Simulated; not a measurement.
# Ca2Se: one candidate of a structure search, part 2 of 2

Aim: relax a trial structure of Ca2Se and see where it ends.

DFT PBE, scalar-relativistic, plane waves, PAW.

## Step 4: Full relaxation

The end of the coarse run is made exact in the group found at a tolerance of 0.06 Å and reduced to its primitive cell.

Contents of input.yaml:

```yaml
crystal:
  lattice:
    - [4.9309971393, 0.0, 0.0]
    - [0.0, 4.9309971393, 0.0]
    - [0.0, 0.0, 3.7249114986]
  atoms:
    - { symbol: Ca, position: [0.0, 0.5, 0.5] }
    - { symbol: Ca, position: [0.5, 0.0, 0.5] }
    - { symbol: Se, position: [0.0, 0.0, 0.0] }
basis:
  ecutwfc: 420
kpoints:
  mp_grid: { grid: [10, 10, 12] }
hamiltonian:
  xc: pbe
scf:
  occupations: { method: gaussian, width: 0.1 }
output:
  forces: true
  stress: true
  eigenvalues: true
relax:
  adjacent_minimum: "off"
  f_tol: 0.01
  max_steps: 80
  cell: { stress_tol: 0.05 }
```

The run is started by

```console
> dft run input.yaml --threads 1 --pin off --max-ram 2560MiB --backend cpu --events-out ev --progress --plain --runs-dir out
```

What it wrote (excerpt; [...] marks lines left out):

```text
Warning: RAYON_NUM_THREADS=1 ignored (pool sized by the plan → 1); use --threads N
[...]
Pseudopotentials: kind: paw
Pseudopotential: Ca, paw, valence charge 10, recommended cutoff 420 eV (normal), Ca.paw
Pseudopotential: Se, paw, valence charge 16, recommended cutoff 420 eV (normal), Se.paw
Functional definition: PBE
[...]
Crystal: 3 atoms, lattice volume = 90.570 Å³
Basis set: ecut = 420 eV, 1753 PW (Γ), exchange–correlation on 72×72×50 points (8 copies of the dense FFT grid, shifted against one another)
Bands: 22, of which v1, the nominal top of the filled ones, is band 18 counted from 1 (17 counted from 0)
Symmetry: 16 space group operations
Space group: P4/mmm (ITA 123), of the structure as read, at distance tolerance 4.5e-5 Å
k-points: 147 of 1200
[...]
SCF iter   1: F=—  HF=-9105.877528 eV  |F-HF|=—  |Δ(HF+E_count)|=         —  Δρ=4.56e-3  dr2=6.54e-2  ethr=1.77e-3  ⟨swp⟩=6.6  Hψ=17046  notcnv=0
[...]
  atom   2  Ca     0.00000000     0.00000000     0.00000000
  atom   3  Se     0.00000000     0.00000000     0.00000000
[...]
--- Stress (GPa, compression-positive) ---
        0.001652       0.000000       0.000000
        0.000000       0.001652       0.000000
        0.000000       0.000000       0.001031
  P = ⅓ Tr σ = 0.0014 GPa (0.014 kbar)
--- Band table (eV; the first three rows and the last of 147) ---
[... band rows left out ...]
[...]
--- Relaxed structure (3 steps of the walk, 3 accepted, 1 SCFs on fresh bases) ---
  F+E_penalty+E_count = -9105.85929254 eV   max|allowed force component| = 8.152e-30 eV/Å   (the final SCF, on the basis selected at the relaxed cell)
  cell:  # Å, volume = 91.3799 Å³
    - [4.92990542247719, -7.930088194168746e-35, 0.0]
    - [-7.930088194168746e-35, 4.92990542247719, 0.0]
    - [0.0, 0.0, 3.7598767179100956]
  atoms:
    - { symbol: Ca, position: [-1.3540482227127048e-36, 0.5, 0.49999999999999994] }
    - { symbol: Ca, position: [0.5, 1.5256881382678266e-37, 0.49999999999999994] }
    - { symbol: Se, position: [1.3063704683918342e-36, -2.6699542419687125e-37, 0.0] }
```

Run time: 43 s. Hardware: 1 thread of Intel Xeon Platinum 8488C (Sapphire Rapids), shared host; peak memory 0.59 GiB.

Step by step:

```csv
step,E - E(step 1) (eV/cell),largest force component (eV/Å),pressure (GPa),volume (Å³)
1,0.0000,0.0000,0.26,90.57
2,-0.0017,0.0000,0.06,91.19
3,-0.0018,0.0000,0.00,91.38
4,-0.0018,0.0000,0.00,91.38
```

Step 1 is the start. Step 4 repeats the geometry before it on a plane-wave basis chosen anew for that cell, so its energy need not be comparable with the rows above.

|  | before | after | change |
| --- | --- | --- | --- |
| a (Å) | 4.931 | 4.930 | 0.0 % |
| b (Å) | 4.931 | 4.930 | 0.0 % |
| c (Å) | 3.725 | 3.760 | +0.9 % |
| volume (Å³/atom) | 30.19 | 30.46 | +0.9 % |
| shortest distance (Å) | 3.090 | 3.100 | +0.3 % |
| space group (0.01 Å) | P4/mmm | P4/mmm | same |

The run keeps the 16 symmetry operations of the start, so it could not have lowered the symmetry.

## Step 5: Changed: n_extra_bands 32

Changes to input.yaml since step 4:

```diff
@@ -17,6 +17,7 @@
   occupations: { method: gaussian, width: 0.1 }
+  n_extra_bands: 32
 output:
   forces: true
+  eigenvalues: true
   stress: true
-  eigenvalues: true
 relax:
```

The run is started by

```console
> dft run input.yaml --threads 1 --pin off --max-ram 2560MiB --backend cpu --events-out ev --progress --plain --runs-dir out
```

What it wrote (excerpt; [...] marks lines left out):

```text
Warning: RAYON_NUM_THREADS=1 ignored (pool sized by the plan → 1); use --threads N
scf.n_extra_bands = 32 over 18 filled bands (N_el = 36.0): the run solves 50 bands
[...]
Pseudopotentials: kind: paw
Pseudopotential: Ca, paw, valence charge 10, recommended cutoff 420 eV (normal), Ca.paw
Pseudopotential: Se, paw, valence charge 16, recommended cutoff 420 eV (normal), Se.paw
Functional definition: PBE
[...]
Crystal: 3 atoms, lattice volume = 90.570 Å³
Basis set: ecut = 420 eV, 1753 PW (Γ), exchange–correlation on 72×72×50 points (8 copies of the dense FFT grid, shifted against one another)
Bands: 50, of which v1, the nominal top of the filled ones, is band 18 counted from 1 (17 counted from 0)
Symmetry: 16 space group operations
Space group: P4/mmm (ITA 123), of the structure as read, at distance tolerance 4.5e-5 Å
k-points: 147 of 1200
[...]
  atom   1  Ca     0.00000000    -0.00000000     0.00000000
  atom   2  Ca     0.00000000     0.00000000     0.00000000
  atom   3  Se     0.00000000     0.00000000     0.00000000
[...]
--- Stress (GPa, compression-positive) ---
        0.001675       0.000000       0.000000
        0.000000       0.001675       0.000000
        0.000000       0.000000       0.001022
  P = ⅓ Tr σ = 0.0015 GPa (0.015 kbar)
--- Band table (eV; the first three rows and the last of 147) ---
[...]
--- Relaxed structure (3 steps of the walk, 3 accepted, 1 SCFs on fresh bases) ---
  F+E_penalty+E_count = -9105.85929254 eV   max|allowed force component| = 2.235e-30 eV/Å   (the final SCF, on the basis selected at the relaxed cell)
  cell:  # Å, volume = 91.3799 Å³
    - [4.929904028013354, 0.0, 0.0]
    - [-2.6433627313895825e-35, 4.929904028013354, 0.0]
    - [0.0, 0.0, 3.75987736095744]
  atoms:
    - { symbol: Ca, position: [-1.52568813826783e-37, 0.5, 0.5] }
    - { symbol: Ca, position: [0.5, -1.9071101728347946e-37, 0.5] }
    - { symbol: Se, position: [-3.814220345669589e-37, 1.1442661037008769e-37, 0.0] }
```

Run time: 70 s. Hardware: 1 thread of Intel Xeon Platinum 8488C (Sapphire Rapids), shared host; peak memory 0.78 GiB.

```tsv
run	ending	energy change	pressure (GPa)	gap (eV)	force (eV/Å)	cycles	time
step 4	converged	0	0.0	0.00	0.00	-	43 s
variant	converged	0.0 meV/atom	0.0	0.00	0.00	-	70 s
```

Energy and cycle count are those of the reference, so the change (band count) left the result and the number of cycles as they were. Cost: 70 s against 43 s.

## Step 6: Results

What follows sums up all 2 parts. Changes of volume or cell count from the first structure of part 1.

| quantity | value |
| --- | --- |
| symmetry at the end (tolerance 0.05 Å) | space group P4/mmm (No. 123) |
| conventional cell | a = 4.930 Å, b = 4.930 Å, c = 3.760 Å, α = 90.00°, β = 90.00°, γ = 90.00° |
| volume | 30.46 Å³/atom |
| energy over the elements | -1.02 eV/atom |
| gap on the mesh | none (metal) |

The space group P4/mmm (No. 123) is kept, and the volume per atom grows by 30.2 % from the first guess. It lies below the elements, which doesn't yet make it stable: competing phases were not computed in this session. No finished test with a distortion of lower symmetry is shown, so the end may be a saddle point. The final runs have no spin polarisation, so no magnetic state was tried and one may lie lower.
